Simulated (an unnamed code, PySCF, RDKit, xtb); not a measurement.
# Isomers of C3H10NV, a sample narrowed down

Which of a sample of isomers of C3H10NV is the most stable in the gas at 298.15 K, and what are its properties? The sample is small against all isomers, and the most stable one of this formula need not be in it. One structure proposed beforehand is put among the starts (marked given), to see whether the search confirms or beats it.

The funnel: GFN2-xTB relaxations, single points with a density functional, relaxations at PBE0-D4/def2-SVP, harmonic vibrations (at GFN2-xTB), and a last energy at a higher level. All values are calculated.

1 further run of the same task is left out (set aside as unsound or not needed).

## Step 1: Drawing up candidates

Isomers were drawn by moving bonds and hydrogen atoms under normal valences; this is a sample, not all of them. O–O, O–halogen and N–halogen bonds and N–N–N chains are not drawn. That gives 1 candidate.

```
label                       SMILES     spin
 c346  [CH3][V]([CH3])([CH3])=[NH]  singlet
```

Candidates are built by distance geometry, with a force field where one applies, in up to four conformers (letters a to d). 6 more come from a given structure, shaken or with two atoms exchanged.

## Step 2: Search with GFN2-xTB

All 8 starts are relaxed the same way. One of them, c355 (given structure with two atoms exchanged), in full:

start.xyz reads:

```xyz
15
c355
C     -1.863900     0.590500     0.162900
C      1.099300    -0.173000     1.636800
C      0.435900    -1.409300    -1.520700
N      0.157800     0.253500    -0.205900
V      0.938200     1.734100    -0.993500
H     -2.317700    -0.127300     0.828300
H     -2.002700     1.635900     0.624200
H     -2.423700     0.627900    -0.818600
H      1.249900     0.779400     2.275800
H      0.521900    -0.896600     2.250500
H      2.121900    -0.611000     1.472100
H     -0.086100    -2.302800    -1.032700
H      1.388800    -1.591900    -1.715900
H     -0.169600    -1.186200    -2.461600
H      0.928300     2.625900    -0.472300
```

The run is started by

```bash
$ xtb start.xyz --gfn 2 --opt
```

Standard output, shortened:

```text
* xtb version 6.7.1
[...]
          :  # basis functions                  36          :
[...]
          :  # electrons                        32          :
[...]
          :  Hamiltonian                  GFN2-xTB          :
[...]
          :  net charge                          0          :
          :  unpaired electrons                  0          :
[...]
   *** convergence criteria satisfied after 98 iterations ***
[...]
   *** GEOMETRY OPTIMIZATION CONVERGED AFTER 51 ITERATIONS ***
[...]
   *** convergence criteria satisfied after 3 iterations ***
[...]
         ::                     SUMMARY                     ::
         :::::::::::::::::::::::::::::::::::::::::::::::::::::
         :: total energy             -16.326065745639 Eh    ::
         :: gradient norm              0.000469427685 Eh/a0 ::
         :: HOMO-LUMO gap              0.091324024037 eV    ::
         ::.................................................::
         :: SCC energy               -16.520517195163 Eh    ::
         :: -> isotropic ES            0.010620776694 Eh    ::
         :: -> anisotropic ES          0.007159885135 Eh    ::
         :: -> anisotropic XC          0.006310507795 Eh    ::
         :: -> dispersion             -0.008409086297 Eh    ::
         :: repulsion energy           0.194451449524 Eh    ::
         :: add. restraining           0.000000000000 Eh    ::
         :: total charge              -0.000000000002 e     ::
         :::::::::::::::::::::::::::::::::::::::::::::::::::::
[...]
        16        1.7080           -0.2938792              -7.9969 (HOMO)
        17        0.2920           -0.2905231              -7.9055 (LUMO)
[...]
          | TOTAL ENERGY              -16.326065745639 Eh   |
          | GRADIENT NORM               0.000469427685 Eh/α |
          | HOMO-LUMO GAP               0.091324024037 eV   |
           -------------------------------------------------
[...]
```

## Step 3: What the search left

8 of the 8 relaxations converged; 2 ended on a minimum already found. 6 distinct structures remain:

| label | start | SMILES after | spin | energy (kcal/mol) |
| --- | --- | --- | --- | --- |
| c794 | altered | [CH3][C]1([CH3])[NH][VH3]1 ‡ | singlet | 0.0 |
| c621 | altered | [CH3][C]1([CH3])[NH][VH3]1 ‡ | triplet | 9.3 |
| c355 | altered | [CH3][VH][N]([CH3])[CH3] ‡ | singlet | 28.1 |
| c346a | given | [CH3][V]([CH3])([CH3])=[NH] | singlet | 65.1 |
| c496 | altered | [CH3][V]([CH3])([CH3])=[NH] | triplet | 106.8 |
| c630 | altered | [CH][V]([CH3])([CH3])[NH3] ‡ | singlet | 113.0 |

‡ marks the bonded skeleton alone, with all bonds drawn single: no Lewis structure was assigned that passes a check against the bond lengths.

GFN2-xTB has no spin polarisation, so it can't rank spin states and is rough for open shells.

## Step 4: Single points on the low minima

A choice of the minima (the low ones first, few conformers of a pattern, up to a cap) and the lowest that fell apart get a single point at r2SCAN-D4/def2-SVP on the tight-binding geometry, and one at HF/STO-3G for comparison. The lowest singlets are also tried as triplets at the same geometry (label ending in t). The first, c346a:

input.yaml reads:

```yaml
crystal:
  periodic: [false, false, false]
  atoms:
    - symbol: C
      position_ang: [-1.852610, 0.653529, 0.180319]
    - symbol: C
      position_ang: [1.089731, -0.134115, 1.639427]
    - symbol: C
      position_ang: [0.400841, -1.245115, -1.478402]
    - symbol: N
      position_ang: [0.716335, 1.433153, -0.671809]
    - symbol: V
      position_ang: [0.062293, 0.123968, -0.058125]
    - symbol: H
      position_ang: [-2.316428, -0.249390, 0.607053]
    - symbol: H
      position_ang: [-2.000531, 1.482493, 0.878540]
    - symbol: H
      position_ang: [-2.367458, 0.899520, -0.752880]
    - symbol: H
      position_ang: [0.999194, 0.693933, 2.348278]
    - symbol: H
      position_ang: [0.625910, -1.027691, 2.085423]
    - symbol: H
      position_ang: [2.154086, -0.335542, 1.486704]
    - symbol: H
      position_ang: [-0.053309, -2.160029, -1.066863]
    - symbol: H
      position_ang: [1.461457, -1.438113, -1.664966]
    - symbol: H
      position_ang: [-0.077356, -1.021406, -2.436641]
    - symbol: H
      position_ang: [1.136144, 2.273905, -1.066659]
basis:
  gaussian:
    orbitals: def2-SVP
hamiltonian:
  xc: r2scan
  dispersion: d4
output: {orbitals: {seedname: orbitals}}
scf:
  lower_state_search: "off"
```

The run is started by

```bash
$ dft run input.yaml --threads 2 --pin off --max-ram 6090MiB --events-out events.jsonl --progress --plain --runs-dir runs
```

Standard output, shortened:

```text
Warning: RAYON_NUM_THREADS=2 ignored (pool sized by the plan → 2); use --threads N
Functional definition: r2SCAN
  name "r2SCAN"
[...]
1608 factors; their error is unknown
[...]
mean field -30441.04800143 eV, -1118.6878803691 hartree, gradient 1.1e-6 eV, S^2 0.000000; 0 other end points of the search recorded, 0 dependent functions left out
reference -30441.04801625 eV, -1118.6878809138 hartree; 29, 29 occupied and 108, 108 virtual orbitals, 1608 factors
Total energy: -30441.12669616 eV, -1118.6907723471 hartree
Checks for a lower state left out: stability, starts, cluster_reference, orbital_swaps, neighbouring_geometries, increment
```

Run time: 2.6 s. Hardware: 2 threads of Intel Xeon 6975P-C (Granite Rapids), shared host; peak memory 0.2 GiB.

Relative energies in kcal/mol, each column from its lowest structure that stays in one piece:

```
 label                        SMILES     spin  GFN2-xTB  HF/STO-3G  r2SCAN-D4/def2-SVP
 c346a   [CH3][V]([CH3])([CH3])=[NH]  singlet      65.1        0.0                 0.0
 c355t    [CH3][VH][N]([CH3])[CH3] ‡  triplet         –          –                28.8
  c355    [CH3][VH][N]([CH3])[CH3] ‡  singlet      28.1       50.6                57.2
  c794  [CH3][C]1([CH3])[NH][VH3]1 ‡  singlet       0.0       76.2                59.2
  c621  [CH3][C]1([CH3])[NH][VH3]1 ‡  triplet       9.3       76.9                60.5
 c794t  [CH3][C]1([CH3])[NH][VH3]1 ‡  triplet         –          –                71.1
c346at   [CH3][V]([CH3])([CH3])=[NH]  triplet         –          –                81.4
```

‡ marks the bonded skeleton alone, with all bonds drawn single: no Lewis structure was assigned that passes a check against the bond lengths.

## Step 5: Third filter: density-functional geometries

3 candidates are relaxed at PBE0-D4/def2-SVP (chosen among the lowest in one piece, with other spins of them). The first, c346a:

input.yaml reads:

```yaml
crystal:
  periodic: [false, false, false]
  atoms:
    - {symbol: C, position_ang: [-1.852610, 0.653529, 0.180319]}
    - {symbol: C, position_ang: [1.089731, -0.134115, 1.639427]}
    - {symbol: C, position_ang: [0.400841, -1.245115, -1.478402]}
    - {symbol: N, position_ang: [0.716335, 1.433153, -0.671809]}
    - {symbol: V, position_ang: [0.062293, 0.123968, -0.058125]}
    - {symbol: H, position_ang: [-2.316428, -0.249390, 0.607053]}
    - {symbol: H, position_ang: [-2.000531, 1.482493, 0.878540]}
    - {symbol: H, position_ang: [-2.367458, 0.899520, -0.752880]}
    - {symbol: H, position_ang: [0.999194, 0.693933, 2.348278]}
    - {symbol: H, position_ang: [0.625910, -1.027691, 2.085423]}
    - {symbol: H, position_ang: [2.154086, -0.335542, 1.486704]}
    - {symbol: H, position_ang: [-0.053309, -2.160029, -1.066863]}
    - {symbol: H, position_ang: [1.461457, -1.438113, -1.664966]}
    - {symbol: H, position_ang: [-0.077356, -1.021406, -2.436641]}
    - {symbol: H, position_ang: [1.136144, 2.273905, -1.066659]}
basis:
  gaussian:
    orbitals: def2-SVP
hamiltonian:
  xc: pbe0
  dispersion: d4
scf:
  lower_state_search: "off"
relax:
  f_tol: 0.006
```

The run is started by

```bash
$ dft run input.yaml --threads 2 --pin off --max-ram 6090MiB --events-out events.jsonl --progress --plain --runs-dir runs
```

Standard output, shortened:

```text
Warning: RAYON_NUM_THREADS=2 ignored (pool sized by the plan → 2); use --threads N
[...]
Functional definition: PBE0
  name "PBE0"
[...]
1594 factors; integrals over basis functions are off by at most 3.5e-4 eV
[...]
mean field -30432.26753332 eV, -1118.3652041178 hartree, gradient 2.6e-6 eV, S^2 0.000000; 0 other end points of the search recorded, 0 dependent functions left out
[...]
Atom 11 at    -0.071896    -2.182044    -1.036563 Å, force     0.000198     0.001687     0.000575 eV/Å
Atom 12 at     1.457303    -1.422464    -1.624261 Å, force    -0.004014    -0.000461     0.000108 eV/Å
Atom 13 at    -0.103003    -1.002247    -2.403375 Å, force     0.001102    -0.001803     0.002902 eV/Å
Atom 14 at     1.166501     2.333684    -1.092014 Å, force     0.000022     0.000377     0.000409 eV/Å
Dipole moment:     0.024823     0.048519    -0.023208 e Å
Checks for a lower state left out: stability, starts, cluster_reference, orbital_swaps, neighbouring_geometries, increment
```

It took 13 s on 2 threads of Intel Xeon 6975P-C (Granite Rapids), shared host; peak memory 0.37 GiB.

Energy change by step (eV): 0.0000, -0.0696, -0.0719, -0.0722.

After the run. Bond lengths: C1–V5 2.006 Å, C2–V5 2.006 Å, C3–V5 2.006 Å, N4–V5 1.591 Å, C1–H6 1.107 Å, C1–H7 1.102 Å, C1–H8 1.102 Å, C2–H9 1.102 Å, C2–H10 1.107 Å, C2–H11 1.102 Å, C3–H12 1.107 Å, C3–H13 1.102 Å, C3–H14 1.102 Å, N4–H15 1.018 Å. Some angles: C1–V5–C2 113.0°, C1–V5–C3 113.0°, C1–V5–N4 105.7°, C2–V5–C3 112.9°, C2–V5–N4 105.7°, C3–V5–N4 105.7°, V5–C1–H6 106.6°, V5–C1–H7 110.8°, V5–C1–H8 110.9°, V5–C2–H9 111.1°.

## Step 6: The relaxed candidates

```csv
label,spin,r2SCAN-D4/def2-SVP (kcal/mol),"PBE0-D4/def2-SVP, relaxed (kcal/mol)",time
c346a,singlet,0.0,0.0,13 s
c355t,triplet,28.8,3.2,2.8 min
c355,singlet,57.2,31.4,89 s
```

c346a: Bond lengths: C1–V5 2.006 Å, C2–V5 2.006 Å, C3–V5 2.006 Å, N4–V5 1.591 Å, C1–H6 1.107 Å, C1–H7 1.102 Å, C1–H8 1.102 Å, C2–H9 1.102 Å, C2–H10 1.107 Å, C2–H11 1.102 Å, C3–H12 1.107 Å, C3–H13 1.102 Å, C3–H14 1.102 Å, N4–H15 1.018 Å. Some angles: C1–V5–C2 113.0°, C1–V5–C3 113.0°, C1–V5–N4 105.7°, C2–V5–C3 112.9°, C2–V5–N4 105.7°, C3–V5–N4 105.7°, V5–C1–H6 106.6°, V5–C1–H7 110.8°, V5–C1–H8 110.9°, V5–C2–H9 111.1°.

c355t: Bond lengths: C1–N4 1.434 Å, C2–N4 1.439 Å, C3–V5 2.033 Å, N4–V5 1.830 Å, C1–H6 1.108 Å, C1–H7 1.108 Å, C1–H8 1.101 Å, C2–H9 1.107 Å, C2–H10 1.107 Å, C2–H11 1.107 Å, C3–H12 1.105 Å, C3–H13 1.106 Å, C3–H14 1.106 Å, V5–H15 1.684 Å. Some angles: C1–N4–C2 116.2°, C1–N4–V5 131.1°, C2–N4–V5 112.7°, C3–V5–N4 125.2°, N4–C1–H6 111.7°, N4–C1–H7 111.7°, N4–C1–H8 110.6°, N4–C2–H9 112.1°, N4–C2–H10 112.1°, N4–C2–H11 110.0°.

c355: Bond lengths: C1–N4 1.436 Å, C2–N4 1.439 Å, C3–V5 2.004 Å, N4–V5 1.800 Å, C1–H6 1.107 Å, C1–H7 1.107 Å, C1–H8 1.102 Å, C2–H9 1.107 Å, C2–H10 1.107 Å, C2–H11 1.106 Å, C3–H12 1.106 Å, C3–H13 1.106 Å, C3–H14 1.102 Å, V5–H15 1.679 Å. Some angles: C1–N4–C2 117.0°, C1–N4–V5 126.8°, C2–N4–V5 116.2°, C3–V5–N4 121.3°, N4–C1–H6 111.6°, N4–C1–H7 111.6°, N4–C1–H8 110.4°, N4–C2–H9 111.9°, N4–C2–H10 111.9°, N4–C2–H11 110.1°.

## Step 7: Harmonic analysis of the finalists

The lowest few in one piece go on as finalists. In this search the thermal terms come from GFN2-xTB at its own nearest minimum. The first, c346a:

start.xyz reads:

```xyz
15
c346a
C     -1.848178     0.620918     0.189147
C      1.066230    -0.160080     1.635361
C      0.381821    -1.260674    -1.448508
N      0.746809     1.493951    -0.698446
V      0.090283     0.181315    -0.084129
H     -2.320555    -0.284126     0.615993
H     -1.963935     1.465157     0.887423
H     -2.331804     0.876990    -0.766983
H      0.960919     0.691127     2.326524
H      0.610900    -1.063808     2.083069
H      2.136905    -0.338600     1.446161
H     -0.071896    -2.182044    -1.036563
H      1.457303    -1.422464    -1.624261
H     -0.103003    -1.002247    -2.403375
H      1.166501     2.333684    -1.092014
```

The run is started by

```bash
$ xtb start.xyz --gfn 2 --ohess tight
```

Standard output, shortened:

```text
[...]
         ::                     SUMMARY                     ::
         :::::::::::::::::::::::::::::::::::::::::::::::::::::
         :: total energy             -16.267069351438 Eh    ::
         :: gradient norm              0.000069374341 Eh/a0 ::
         :: HOMO-LUMO gap              2.403048299133 eV    ::
         ::.................................................::
         :: SCC energy               -16.490055118844 Eh    ::
         :: -> isotropic ES            0.015194336140 Eh    ::
         :: -> anisotropic ES          0.008485963573 Eh    ::
         :: -> anisotropic XC          0.002812441637 Eh    ::
         :: -> dispersion             -0.007732732563 Eh    ::
         :: repulsion energy           0.222985767406 Eh    ::
         :: add. restraining           0.000000000000 Eh    ::
         :: total charge               0.000000000000 e     ::
         :::::::::::::::::::::::::::::::::::::::::::::::::::::
[...]
          | TOTAL ENERGY              -16.267069352062 Eh   |
          | TOTAL ENTHALPY            -16.141189425569 Eh   |
          | TOTAL FREE ENERGY         -16.186414175349 Eh   |
          | GRADIENT NORM               0.000071086761 Eh/α |
[...]
```

## Step 8: Thermal terms of the finalists

As xtb prints them, at 298.15 K, with its own treatment of low modes:

| label | SMILES | spin | lowest mode (cm⁻¹) | zero-point (kcal/mol) | G − E (kcal/mol) |
| --- | --- | --- | --- | --- | --- |
| c346a | [CH3][V]([CH3])([CH3])=[NH] | singlet | 36 | 71.8 | 50.6 |
| c355t | [CH3][VH][N]([CH3])[CH3] ‡ | triplet | 77i | 73.3 | 52.5 |
| c355 | [CH3][VH][N]([CH3])[CH3] ‡ | singlet | 51 | 73.3 | 52.0 |

‡ marks the bonded skeleton alone, with all bonds drawn single: no Lewis structure was assigned that passes a check against the bond lengths.

c355t keeps an imaginary mode, so the thermal terms were not taken at a true minimum.

## Step 9: Energies at the top level

Each finalist gets a single point at CCSD(T)/def2-SVP + MP2/def2-TZVPP - MP2/def2-SVP.

c346a, CCSD(T)/def2-SVP:

input.yaml reads:

```yaml
crystal:
  periodic: [false, false, false]
  atoms:
    - {symbol: C, position_ang: [-1.848178, 0.620918, 0.189147]}
    - {symbol: C, position_ang: [1.066230, -0.160080, 1.635361]}
    - {symbol: C, position_ang: [0.381821, -1.260674, -1.448508]}
    - {symbol: N, position_ang: [0.746809, 1.493951, -0.698446]}
    - {symbol: V, position_ang: [0.090283, 0.181315, -0.084129]}
    - {symbol: H, position_ang: [-2.320555, -0.284126, 0.615993]}
    - {symbol: H, position_ang: [-1.963935, 1.465157, 0.887423]}
    - {symbol: H, position_ang: [-2.331804, 0.876990, -0.766983]}
    - {symbol: H, position_ang: [0.960919, 0.691127, 2.326524]}
    - {symbol: H, position_ang: [0.610900, -1.063808, 2.083069]}
    - {symbol: H, position_ang: [2.136905, -0.338600, 1.446161]}
    - {symbol: H, position_ang: [-0.071896, -2.182044, -1.036563]}
    - {symbol: H, position_ang: [1.457303, -1.422464, -1.624261]}
    - {symbol: H, position_ang: [-0.103003, -1.002247, -2.403375]}
    - {symbol: H, position_ang: [1.166501, 2.333684, -1.092014]}
basis:
  gaussian:
    orbitals: def2-SVP
correlation:
  method: ccsd_t
  frozen_orbitals: {"N": 1, V: 5, H: 0, C: 1}
```

The run is started by

```bash
$ dft run input.yaml --threads 2 --pin off --max-ram 6090MiB --events-out events.jsonl --progress --plain --runs-dir runs
```

Standard output, shortened:

```text
Warning: RAYON_NUM_THREADS=2 ignored (pool sized by the plan → 2); use --threads N
Functional definition: HF
  name "HF"
[...]
1459 factors; integrals over basis functions are off by at most 1.2e-3 eV
[...]
mean field -30376.40343598 eV, -1116.3122364063 hartree, gradient 2.1e-6 eV, S^2 0.000000; 0 other end points of the search recorded, 0 dependent functions left out; unrestricted orbitals would lower it
9 core orbitals not correlated: weight in the atoms' cores, before any rotation towards them, 1.000 or more for the frozen orbitals, at most 0.000 for the correlated occupied ones
reference -30376.40343598 eV, -1116.3122364063 hartree; 20, 20 occupied and 108, 108 virtual orbitals, 1459 factors
second order -30.02328104 eV of doubles, -0.00000000 eV of singles
cycle   1  -26.87769314 eV  change     3.1e0 eV  update   3.7e-1
[...]
cycle  14  -29.58099498 eV  change    2.4e-5 eV  update   1.1e-5
perturbative correction -1.87652920 eV, -0.0689611761 hartree
Total energy: -30407.86096015 eV, -1117.4682790972 hartree
```

It took 20 s on 2 threads of Intel Xeon 6975P-C (Granite Rapids), shared host; peak memory 1.1 GiB.

## Step 10: c346a at MP2/def2-TZVPP

input.yaml: that of step 9 with these lines changed.

```diff
@@ -1 +1,4 @@
+basis:
+  gaussian:
+    orbitals: def2-TZVPP
 crystal:
@@ -18,7 +21,4 @@
     - {symbol: H, position_ang: [1.166501, 2.333684, -1.092014]}
-basis:
-  gaussian:
-    orbitals: def2-SVP
 correlation:
-  method: ccsd_t
+  method: mp2
   frozen_orbitals: {"N": 1, V: 5, H: 0, C: 1}
```

The run is started by

```bash
$ dft run input.yaml --threads 2 --pin off --max-ram 6090MiB --events-out events.jsonl --progress --plain --runs-dir runs
```

Standard output, shortened:

```text
Warning: RAYON_NUM_THREADS=2 ignored (pool sized by the plan → 2); use --threads N
[... 2 set-up lines as earlier in the session ...]
[...]
1961 factors; integrals over basis functions are off by at most 1.2e-3 eV
[...]
mean field -30385.64124941 eV, -1116.6517197884 hartree, gradient 1.7e-6 eV, S^2 0.000000; 0 other end points of the search recorded, 0 dependent functions left out; unrestricted orbitals would lower it
9 core orbitals not correlated: weight in the atoms' cores, before any rotation towards them, 1.000 or more for the frozen orbitals, at most 0.000 for the correlated occupied ones
reference -30385.64124941 eV, -1116.6517197884 hartree; 20, 20 occupied and 299, 299 virtual orbitals, 1961 factors
second order -38.52631489 eV of doubles, -0.00000000 eV of singles
Total energy: -30424.16756430 eV, -1118.0675357466 hartree
```

Run time: 15 s. Hardware: 2 threads of Intel Xeon 6975P-C (Granite Rapids), shared host; peak memory 1.1 GiB.

## Step 11: c355t at CCSD(T)/def2-SVP

input.yaml reads:

```yaml
crystal:
  periodic: [false, false, false]
  atoms:
    - {symbol: C, position_ang: [-1.564891, -0.066754, 0.846959]}
    - {symbol: C, position_ang: [0.494652, 0.789436, 1.836755]}
    - {symbol: C, position_ang: [0.433843, -0.825875, -2.519520]}
    - {symbol: "N", position_ang: [-0.166160, 0.212311, 0.695720]}
    - {symbol: V, position_ang: [0.963711, -0.038205, -0.721238]}
    - {symbol: H, position_ang: [-1.753587, -0.783677, 1.669903]}
    - {symbol: H, position_ang: [-2.144443, 0.850425, 1.069945]}
    - {symbol: H, position_ang: [-1.974367, -0.503875, -0.076925]}
    - {symbol: H, position_ang: [0.059785, 1.767643, 2.120117]}
    - {symbol: H, position_ang: [0.452161, 0.126734, 2.722946]}
    - {symbol: H, position_ang: [1.564340, 0.961406, 1.608487]}
    - {symbol: H, position_ang: [-0.637806, -1.093120, -2.542486]}
    - {symbol: H, position_ang: [1.027761, -1.736372, -2.721154]}
    - {symbol: H, position_ang: [0.631364, -0.094379, -3.324636]}
    - {symbol: H, position_ang: [2.591935, 0.383403, -0.635472]}
basis:
  gaussian:
    orbitals: def2-SVP
magnetization:
  spin_polarized: true
  initial_magnetization: 2
correlation:
  method: ccsd_t
  frozen_orbitals: {"N": 1, V: 5, H: 0, C: 1}
scf:
  omitted_lower_state_checks: [cluster_reference]
```

The run is started by

```bash
$ dft run input.yaml --threads 2 --pin off --max-ram 6090MiB --events-out events.jsonl --progress --plain --runs-dir runs
```

Standard output, shortened:

```text
Warning: RAYON_NUM_THREADS=2 ignored (pool sized by the plan → 2); use --threads N
[... 2 set-up lines as earlier in the session ...]
[...]
1454 factors; integrals over basis functions are off by at most 1.2e-3 eV
[...]
mean field -30380.04717434 eV, -1116.4461413215 hartree, gradient 2.7e-6 eV, S^2 2.071212; 9 other end points of the search recorded, 0 dependent functions left out
9 core orbitals not correlated: weight in the atoms' cores, before any rotation towards them, 1.000 or more for the frozen orbitals, at most 0.000 for the correlated occupied ones
reference -30380.04717434 eV, -1116.4461413215 hartree; 21, 19 occupied and 107, 109 virtual orbitals, 1454 factors
second order -23.97708668 eV of doubles, -0.00000000 eV of singles
cycle   1  -25.03697928 eV  change    -1.1e0 eV  update   1.6e-1
[...]
cycle  17  -26.17348204 eV  change   -5.0e-6 eV  update   4.0e-5
perturbative correction -1.00061071 eV, -0.0367717654 hartree
Total energy: -30407.22126710 eV, -1117.4447708109 hartree
Checks for a lower state left out: cluster_reference
```

Run time: 1.8 min. Hardware: 2 threads of Intel Xeon 6975P-C (Granite Rapids), shared host; peak memory 2.9 GiB.

For c346a, c355 the log finds that unrestricted Hartree-Fock orbitals lie lower, a sign to watch the closed-shell reference there.

[end of part 1 of 2]
